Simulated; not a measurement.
**C2H5NO2Si: geometry optimisation in Python**

What geometry does C2H5NO2Si take? Aim: a geometry optimisation, for C2H5NO2Si, run from a script. SMILES: C#CO[SiH](N)O.

Program: an electronic-structure code through its Python package. Level of theory: B3LYP/def2-SVP. These are calculated values, not measurements.

## Step 1: The system

Bond lengths: C1–C2 1.218 Å, C2–O3 1.321 Å, O3–Si4 1.662 Å, Si4–N5 1.654 Å, Si4–O6 1.711 Å, C1–H7 1.040 Å, Si4–H8 1.444 Å, N5–H9 1.013 Å, N5–H10 1.011 Å, O6–H11 0.987 Å. Angles: C1–C2–O3 178.6°, C2–C1–H7 174.2°, C2–O3–Si4 117.3°, O3–Si4–N5 107.5°, O3–Si4–O6 108.3°, O3–Si4–H8 116.4°, N5–Si4–O6 99.8°, N5–Si4–H8 111.1°, O6–Si4–H8 112.4°, Si4–N5–H9 111.8°, Si4–N5–H10 107.2°, H9–N5–H10 105.8°, Si4–O6–H11 113.5°.

c2h5no2si.xyz, read by the script:

```xyz
11

C    -0.11320   -1.47170   -2.65140
C    -0.02420   -0.56440   -1.84310
O     0.10450    0.42050   -0.97260
Si    0.22080    0.00780    0.63270
N     0.47700    1.40060    1.48660
O    -1.34250   -0.39790    1.19810
H    -0.26440   -2.18930   -3.38890
H     1.20410   -0.99520    0.96790
H    -0.11440    2.15520    1.16020
H     1.42650    1.69510    1.30150
H    -1.50880   -0.11760    2.12960
```

## Step 2: Script

Contents of c2h5no2si_opt.py:

```python
# -*- coding: utf-8 -*-
"""Relax the C2H5NO2Si molecule."""

import dft as az
import numpy as np

mol = az.Crystal.molecule_from_extxyz("c2h5no2si.xyz")

model = (
    mol.calculation()
    .basis(gaussian="def2-SVP")
    .functional("B3LYP")
)
symbols = [site.symbol for site in mol.cartesian_sites]
start = np.array([site.position_ang for site in mol.cartesian_sites], dtype=float)
def progress(event):
    if event["event"] == "relax_step":
        row = event["data"]
        print(f"step {row['step']:3d}  E = {row['lagrangian_ev']:.6f} eV  max force {row['allowed_force_max_ev_ang']:.4f} eV/A")


summary = model.relax(force_tolerance=0.01).session().plan().execute(on_event=progress).report
end = np.array(summary["positions_ang"])

print(f"E = {summary['free_energy_ev']:.6f} eV = {summary['free_energy_ev'] / 27.211386246:.7f} Ha")
print("converged:", summary["converged"], " doubts:", summary["published_state_doubts"] or "none")

print("final positions (A) and the move of each atom")
for symbol, xyz, old in zip(symbols, end, start):
    print(f"{symbol:2s} {xyz[0]:10.5f} {xyz[1]:10.5f} {xyz[2]:10.5f}   {np.linalg.norm(xyz - old):7.4f}")
```

## Step 3: Launch

The run is started by

```console
python c2h5no2si_opt.py
```

Output:

```text
step   1  E = -15609.299971 eV  max force 3.1192 eV/A
step   2  E = -15609.729769 eV  max force 1.5543 eV/A
step   3  E = -15609.842380 eV  max force 0.4243 eV/A
step   4  E = -15609.865294 eV  max force 0.2308 eV/A
step   5  E = -15609.858856 eV  max force 0.4799 eV/A
step   6  E = -15609.881765 eV  max force 0.3931 eV/A
step   7  E = -15609.885787 eV  max force 0.0585 eV/A
step   8  E = -15609.886069 eV  max force 0.1028 eV/A
step   9  E = -15609.887265 eV  max force 0.0490 eV/A
step  10  E = -15609.887542 eV  max force 0.0095 eV/A
step  11  E = -15609.887651 eV  max force 0.0174 eV/A
step  12  E = -15609.887697 eV  max force 0.0080 eV/A
E = -15609.887959 eV = -573.6528017 Ha
converged: True  doubts: none
final positions (A) and the move of each atom
C    -0.16490   -1.53080   -2.73846    0.1172
C    -0.07063   -0.68066   -1.88050    0.1307
O     0.04458    0.26078   -0.99648    0.1723
Si    0.14376    0.08804    0.69490    0.1274
N     0.59405    1.56368    1.42513    0.2099
O    -1.39090   -0.35068    1.12263    0.1013
H    -0.25646   -2.28366   -3.49503    0.1422
H     1.18433   -0.92645    0.97312    0.0717
H    -0.00577    2.38192    1.36648    0.3252
H     1.57319    1.82746    1.48345    0.2686
H    -1.58586   -0.40653    2.06535    0.3059
```

Wall time 43 s (1 thread of Intel Xeon 6975P-C (Granite Rapids), shared host); peak memory 0.33 GiB.

Lines on the test bed's own set-up are left out of the output.

A comment line of the script is reworded here; the code is as run.

## Step 4: Size and end state of the run

From the engine's report, whether the script printed it or not:

```csv
item,value
SCF cycles in all,109
orbitals,113
total energy (eV),-15609.88796
```

## Step 5: The relaxation, step by step

Relaxation path:

| step | E - E(step 1) (eV) | largest force component (eV/Å) |
| --- | --- | --- |
| 1 | 0.0000 | 3.1192 |
| 2 | -0.4298 | 1.5543 |
| 3 | -0.5424 | 0.4243 |
| 4 | -0.5653 | 0.2308 |
| 5 | -0.5589 | 0.4799 |
| 6 | -0.5818 | 0.3931 |
| 7 | -0.5858 | 0.0585 |
| 8 | -0.5861 | 0.1028 |
| 9 | -0.5873 | 0.0490 |
| 10 | -0.5876 | 0.0095 |
| 11 | -0.5877 | 0.0174 |
| 12 | -0.5877 | 0.0080 |

Step 1 is the start. Step 5 was tried and not accepted.

Before: Bond lengths: C1–C2 1.218 Å, C2–O3 1.321 Å, O3–Si4 1.662 Å, Si4–N5 1.654 Å, Si4–O6 1.711 Å, C1–H7 1.040 Å, Si4–H8 1.444 Å, N5–H9 1.013 Å, N5–H10 1.011 Å, O6–H11 0.987 Å. Angles: C1–C2–O3 178.6°, C2–C1–H7 174.2°, C2–O3–Si4 117.3°, O3–Si4–N5 107.5°, O3–Si4–O6 108.3°, O3–Si4–H8 116.4°, N5–Si4–O6 99.8°, N5–Si4–H8 111.1°, O6–Si4–H8 112.4°, Si4–N5–H9 111.8°, Si4–N5–H10 107.2°, H9–N5–H10 105.8°, Si4–O6–H11 113.5°.

After: Bond lengths: C1–C2 1.211 Å, C2–O3 1.297 Å, O3–Si4 1.703 Å, Si4–N5 1.707 Å, Si4–O6 1.652 Å, C1–H7 1.071 Å, Si4–H8 1.480 Å, N5–H9 1.016 Å, N5–H10 1.016 Å, O6–H11 0.964 Å. Angles: C1–C2–O3 177.8°, C2–C1–H7 179.5°, C2–O3–Si4 127.5°, O3–Si4–N5 110.6°, O3–Si4–O6 103.3°, O3–Si4–H8 107.3°, N5–Si4–O6 111.3°, N5–Si4–H8 109.1°, O6–Si4–H8 115.0°, Si4–N5–H9 121.0°, Si4–N5–H10 120.2°, H9–N5–H10 111.3°, Si4–O6–H11 117.1°.

## Step 6: What came out

| quantity | value |
| --- | --- |
| total energy | -15609.8880 eV |
| dipole moment | 3.80 D |
| moves of the relaxation | 10 |
| energy gained | 0.588 eV |
| last largest force component | 0.0080 eV/Å |

**Reading.** After 10 moves the largest shift is 0.325 Å, of atom 9 (H). Notes:
- The end point is the stationary point reached from this start; no frequency run checks that it is a minimum, and the basis set is modest.
- b3lyp holds the VWN-RPA fit, as in Gaussian; the form of ORCA and Turbomole is b3lyp5.
